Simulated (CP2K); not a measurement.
# InH3S (SMILES [SH][InH2]) at PM3, part 2 of 2

CP2K 2026.2.

## Step 3: The distorted shape, same level

job.inp reads:

```
&GLOBAL
   PROJECT job
   RUN_TYPE ENERGY
   PRINT_LEVEL MEDIUM
&END GLOBAL
&FORCE_EVAL
   METHOD QS
   &DFT
      &QS
         METHOD PM3
         EPS_DEFAULT 1.0E-10
         &SE
            &COULOMB
               CUTOFF [angstrom] 50
               RC_RANGE [angstrom] 0
            &END COULOMB
            &EXCHANGE
               CUTOFF [angstrom] 50
               RC_RANGE [angstrom] 0
            &END EXCHANGE
         &END SE
      &END QS
      &POISSON
         PERIODIC NONE
         POISSON_SOLVER ANALYTIC
      &END POISSON
      &SCF
         SCF_GUESS ATOMIC
         EPS_SCF 1.0E-06
         MAX_SCF 150
         ADDED_MOS 4
         &DIAGONALIZATION
            ALGORITHM STANDARD
         &END DIAGONALIZATION
         &MIXING
            METHOD DIRECT_P_MIXING
            ALPHA 0.4
         &END MIXING
      &END SCF
      &PRINT
         &MOMENTS
            PERIODIC F
            REFERENCE COM
            MAX_MOMENT 1
         &END MOMENTS
         &MO ON
            ENERGIES T
            OCCUPATION_NUMBERS T
            NDIGITS 6
            &EACH
               QS_SCF 0
            &END EACH
            ADD_LAST NUMERIC
         &END MO
         &HIRSHFELD OFF
         &END HIRSHFELD
      &END PRINT
   &END DFT
   &SUBSYS
      &CELL
         ABC 10.9 13.1 9.9
         PERIODIC NONE
      &END CELL
      &COORD
         S      0.903567    -1.938224     1.158815
         In    -0.428083    -0.384214    -0.095645
         H     -0.047093    -2.863824     1.045305
         H     -1.952843    -0.897724    -0.712135
         H      0.352930     2.203050    -0.615920
      &END COORD
      &TOPOLOGY
         &CENTER_COORDINATES
         &END CENTER_COORDINATES
      &END TOPOLOGY
   &END SUBSYS
&END FORCE_EVAL
```

Started as:

```bash
$ OMP_NUM_THREADS=1 cp2k.psmp job.inp > job.out
```

The program printed:

```text
CP2K| version string:                                       CP2K version 2026.2
 CP2K| Input file name                                                   job.inp

 GLOBAL| Basis set file name                                           BASIS_SET
 GLOBAL| Potential file name                                           POTENTIAL
 GLOBAL| Coordinate file name                                      __STD_INPUT__
 GLOBAL| Method name                                                        CP2K
 GLOBAL| Project name                                                        job
 GLOBAL| Run type                                                         ENERGY
 GLOBAL| FFT library                                                       FFTW3
 GLOBAL| Diagonalization library                                       ScaLAPACK
 GLOBAL| Global print level                                               MEDIUM
 GLOBAL| Total number of message passing processes                             1
 GLOBAL| Number of threads for this process                                    1
 GLOBAL| CPU model name                          AMD EPYC 9R45 96-Core Processor

 CELL| Volume [angstrom^3]:                                          1413.621000
 CELL| Vector a [angstrom]:      10.900     0.000     0.000   |a| =    10.900000
 CELL| Vector b [angstrom]:       0.000    13.100     0.000   |b| =    13.100000
 CELL| Vector c [angstrom]:       0.000     0.000     9.900   |c| =     9.900000
 CELL| Angle (b,c), alpha [degree]:                                    90.000000
 CELL| Angle (a,c), beta  [degree]:                                    90.000000
 CELL| Angle (a,b), gamma [degree]:                                    90.000000
 CELL| Numerically orthorhombic:                                             YES
 CELL| Periodicity                                                          NONE

 GENERATE|  Preliminary Number of Bonds generated:                             0
 GENERATE|  Achieved consistency in connectivity generation.

                                   2008 - 2015

 SEMIEMPIRICAL|                             Coulomb Integral cutoff/taper values
 SEMIEMPIRICAL| Cutoff [a.u.]                                             94.486
 SEMIEMPIRICAL| Taper  [a.u.]                                             94.486
 SEMIEMPIRICAL| Range  [a.u.]                                              0.000

 SEMIEMPIRICAL|                            Exchange Integral cutoff/taper values
 SEMIEMPIRICAL| Cutoff [a.u.]                                             94.486
 SEMIEMPIRICAL| Taper  [a.u.]                                             94.486
 SEMIEMPIRICAL| Range  [a.u.]                                              0.000

 ATOMIC KIND INFORMATION

  1. Atomic kind: S                                     Number of atoms:       1

     Orbital Basis Set                                             Sulfur_STO-6G

       Number of orbital shell sets:                                           2
       Number of orbital shells:                                               2
       Number of primitive Cartesian functions:                               12
       Number of Cartesian basis functions:                                    4
       Number of spherical basis functions:                                    4
       Norm type:                                                              2

     AE Potential information for                                         Sulfur
       Gaussian exponent of the core charge distribution:               1.922338
       Electronic configuration (s p d ...):                       2   4   0   0

  2. Atomic kind: In                                    Number of atoms:       1

     Orbital Basis Set                                             Indium_STO-6G

       Number of orbital shell sets:                                           2
       Number of orbital shells:                                               2
       Number of primitive Cartesian functions:                               12
       Number of Cartesian basis functions:                                    4
       Number of spherical basis functions:                                    4
       Norm type:                                                              2

     AE Potential information for                                         Indium
       Gaussian exponent of the core charge distribution:               0.964506
       Electronic configuration (s p d ...):                       2   1   0   0

  3. Atomic kind: H                                     Number of atoms:       3

     Orbital Basis Set                                           Hydrogen_STO-6G

       Number of orbital shell sets:                                           1
       Number of orbital shells:                                               1
       Number of primitive Cartesian functions:                                6
       Number of Cartesian basis functions:                                    1
       Number of spherical basis functions:                                    1
       Norm type:                                                              2

     AE Potential information for                                       Hydrogen
       Gaussian exponent of the core charge distribution:              12.500000
       Electronic configuration (s p d ...):                       1   0   0   0

 MOLECULE KIND INFORMATION

 All atoms are their own molecule, skipping detailed information

 TOTAL NUMBERS AND MAXIMUM NUMBERS

  Total number of            - Atomic kinds:                                   3
                             - Atoms:                                          5
                             - Shell sets:                                     7
                             - Shells:                                         7
                             - Primitive Cartesian functions:                 42
                             - Cartesian basis functions:                     11
                             - Spherical basis functions:                     11

  Maximum angular momentum of the orbital basis functions:                     1

 MODULE QUICKSTEP: ATOMIC COORDINATES IN ANGSTROM

   Atom Kind Element         X             Y             Z       Z(eff)     Mass
      1    1 S    16      6.878205      4.942163      5.885475   6.0000  32.0650
      2    2 In   49      5.546555      6.496173      4.631015   3.0000 114.8180
      3    3 H     1      5.927545      4.016563      5.771965   1.0000   1.0079
      4    3 H     1      4.021795      5.982663      4.014525   1.0000   1.0079
      5    3 H     1      6.327568      9.083437      4.110740   1.0000   1.0079

 SCF PARAMETERS         Density guess:                                    ATOMIC
                        --------------------------------------------------------
                        max_scf:                                             150
                        max_scf_history:                                       0
                        max_diis:                                              4
                        --------------------------------------------------------
                        eps_scf:                                        1.00E-06
                        eps_scf_history:                                0.00E+00
                        eps_diis:                                       1.00E-01
                        eps_eigval:                                     1.00E-05
                        --------------------------------------------------------
                        level_shift [a.u.]:                             0.000000
                        added MOs                                         4    0
                        --------------------------------------------------------
                        Mixing method:                           DIRECT_P_MIXING
                        --------------------------------------------------------
                        No outer SCF

 PW_GRID| Information for grid number                                          1
 PW_GRID| Cutoff [a.u.]                                                      1.0
 PW_GRID| spherical cutoff:                                                   NO
 PW_GRID|   Bounds   1             -4       4                Points:           9
 PW_GRID|   Bounds   2             -6       5                Points:          12
 PW_GRID|   Bounds   3             -4       4                Points:           9
 PW_GRID| Volume element (a.u.^3)   9.814         Volume (a.u.^3)      9539.5875
 PW_GRID| Grid span                                                    FULLSPACE

 POISSON| Solver                                                        ANALYTIC
 POISSON| Periodicity                                                       NONE

 Extrapolation method: initial_guess

 Number of electrons:                                                         12
 Number of occupied orbitals:                                                  6
 Number of molecular orbitals:                                                10

 Number of orbital functions:                                                 11
 Number of independent orbital functions:                                     11

 SCF WAVEFUNCTION OPTIMIZATION

  Step     Update method      Time    Convergence         Total energy    Change
  ------------------------------------------------------------------------------
     1 P_Mix/Diag. 0.40E+00    0.0     0.74106184        -8.6266324488 -8.63E+00
     2 P_Mix/Diag. 0.40E+00    0.0     0.46996638        -9.1866139727 -5.60E-01
     3 P_Mix/Diag. 0.40E+00    0.0     0.28994948        -9.6190465961 -4.32E-01
     4 P_Mix/Diag. 0.40E+00    0.0     0.17809707        -9.9143495472 -2.95E-01
     5 P_Mix/Diag. 0.40E+00    0.0     0.10944678       -10.1048695180 -1.91E-01
     6 P_Mix/Diag. 0.40E+00    0.0     0.06745179       -10.2241906232 -1.19E-01
     7 DIIS/Diag.  0.42E-02    0.0     0.07275249       -10.2976950293 -7.35E-02
     8 DIIS/Diag.  0.30E-03    0.0     0.00207934       -10.4111894775 -1.13E-01
     9 DIIS/Diag.  0.22E-03    0.0     0.00120146       -10.4111892793  1.98E-07
    10 DIIS/Diag.  0.85E-04    0.0     0.00047852       -10.4111899951 -7.16E-07
    11 DIIS/Diag.  0.14E-03    0.0     0.00048660       -10.4111899723  2.28E-08
    12 DIIS/Diag.  0.16E-04    0.0     0.00008943       -10.4111900533 -8.11E-08
    13 DIIS/Diag.  0.77E-05    0.0     0.00005848       -10.4111900579 -4.61E-09
    14 DIIS/Diag.  0.21E-05    0.0     0.00000877       -10.4111900591 -1.11E-09
    15 DIIS/Diag.  0.29E-06    0.0     0.00000127       -10.4111900591 -3.76E-11
    16 DIIS/Diag.  0.50E-07    0.0     0.00000008       -10.4111900591 -1.02E-12

  *** SCF run converged in    16 steps ***

  Core-core repulsion energy [eV]:                            234.54888519073629
  Core Hamiltonian energy [eV]:                              -407.10481761441491
  Two-electron integral energy [eV]:                         -221.49391335568740
  Electronic energy [eV]:                                    -517.85177429225860

  Total energy [eV]:                                         -283.30288910152234

  Atomic reference energy [eV]:                               286.82131278019335
  Heat of formation [kcal/mol]:                                81.13678396333140

 MO| EIGENVALUES AND OCCUPATION NUMBERS
 MO|
 MO|  Index      Eigenvalue [a.u.]        Eigenvalue [eV]             Occupation
 MO|      1              -0.984209             -26.781680               2.000000
 MO|      2              -0.558639             -15.201348               2.000000
 MO|      3              -0.535722             -14.577740               2.000000
 MO|      4              -0.423213             -11.516209               2.000000
 MO|      5              -0.397367             -10.812893               2.000000
 MO|      6              -0.372097             -10.125267               2.000000
 MO|      7              -0.107576              -2.927283               0.000000
 MO|      8              -0.093882              -2.554648               0.000000
 MO|      9              -0.038405              -1.045054               0.000000
 MO|     10               0.009580               0.260678               0.000000
 MO| Sum:                                                              12.000000
 MO| E(Fermi):           -0.372097 a.u.        -10.125267 eV
 MO| Band gap:            0.264521 a.u.          7.197984 eV

 POPULATION ANALYSIS

  # Atom   Element   Kind        Atomic population                    Net charge
       1      S         1                 5.891849                      0.108151
       2      In        2                 3.313263                     -0.313263
       3      H         3                 0.949826                      0.050174
       4      H         3                 0.957860                      0.042140
       5      H         3                 0.887202                      0.112798
 # Total charge                          12.000000                     -0.000000

 SE_DIPOLE| Dipole type                                             non-periodic
 SE_DIPOLE| Moment [a.u.]           0.11448720       0.40233257      -0.10452086
 SE_DIPOLE| Moment [Debye]          0.29099741       1.02262730      -0.26566550
 SE_DIPOLE| Derivative [a.u.]       0.00000000       0.00000000       0.00000000

 ENERGY| Total FORCE_EVAL ( QS ) energy [hartree]            -10.411190059092254

 MEMORY| Estimated peak process memory [MiB]                                 187

 -------------------------------------------------------------------------------
 ----                             MULTIGRID INFO                            ----
 -------------------------------------------------------------------------------
 total grid count     :           930              cutoff [a.u.]            1.00

 -------------------------------------------------------------------------------
 -                                                                             -
 -                                T I M I N G                                  -
 -                                                                             -
 -------------------------------------------------------------------------------
 SUBROUTINE                       CALLS  ASD         SELF TIME        TOTAL TIME
                                MAXIMUM       AVERAGE  MAXIMUM  AVERAGE  MAXIMUM
 CP2K                                 1  1.0    0.003    0.003    0.023    0.023
 qs_energies                          1  2.0    0.000    0.000    0.016    0.016
 scf_env_do_scf                       1  3.0    0.000    0.000    0.015    0.015
 scf_env_do_scf_inner_loop           16  4.0    0.000    0.000    0.015    0.015
 qs_scf_new_mos                      16  5.0    0.000    0.000    0.011    0.011
 calculate_dm_sparse                 16  6.0    0.000    0.000    0.007    0.007
 cp_dbcsr_plus_fm_fm_t               16  7.0    0.000    0.000    0.007    0.007
 dbcsr_multiply_generic              16  8.0    0.000    0.000    0.005    0.005
 make_m2s                            32  9.0    0.000    0.000    0.003    0.003
 qs_init_subsys                       1  2.0    0.000    0.000    0.003    0.003
 qs_ks_update_qs_env                 16  5.0    0.000    0.000    0.003    0.003
 rebuild_ks_matrix                   16  6.0    0.000    0.000    0.003    0.003
 build_se_fock_matrix                16  7.0    0.000    0.000    0.003    0.003
 build_fock_matrix_coulomb           16  8.0    0.000    0.000    0.002    0.002
 dbcsr_finalize                     285 10.2    0.001    0.001    0.002    0.002
 -------------------------------------------------------------------------------

 -------------------------------------------------------------------------------
```

Run time: 0.84 s. Hardware: 1 thread of AMD EPYC 9R45 (Zen 5), shared host; peak memory 0.19 GiB.

## Step 4: Results

This closing draws on all 2 parts.

At PM3:

| quantity | value |
| --- | --- |
| first shape: total energy | -10.51313 Eh |
| first shape: dipole moment | 1.79 D |
| first shape: HOMO energy | -10.93 eV |
| first shape: LUMO energy | -3.15 eV |
| first shape: HOMO–LUMO gap | 7.78 eV |
| first shape: heat of formation | 17.2 kcal/mol |
| distorted shape: total energy | -10.41119 Eh |
| distorted shape: dipole moment | 1.10 D |
| distorted shape: HOMO energy | -10.13 eV |
| distorted shape: LUMO energy | -2.93 eV |
| distorted shape: HOMO–LUMO gap | 7.20 eV |
| distorted shape: heat of formation | 81.1 kcal/mol |
| energy change with the In2–H5 bond stretched from 1.720 to 2.752 Å | 2.774 eV |

What this shows: One bond (distorted shape) is far stretched, which a spin-restricted single reference describes badly. With the In2–H5 bond stretched from 1.720 to 2.752 Å the energy rises by 2.77 eV (268 kJ/mol). The first shape isn't relaxed at this level, so the change isn't measured from a minimum. A restricted reference can't describe the breaking bond well at this length.
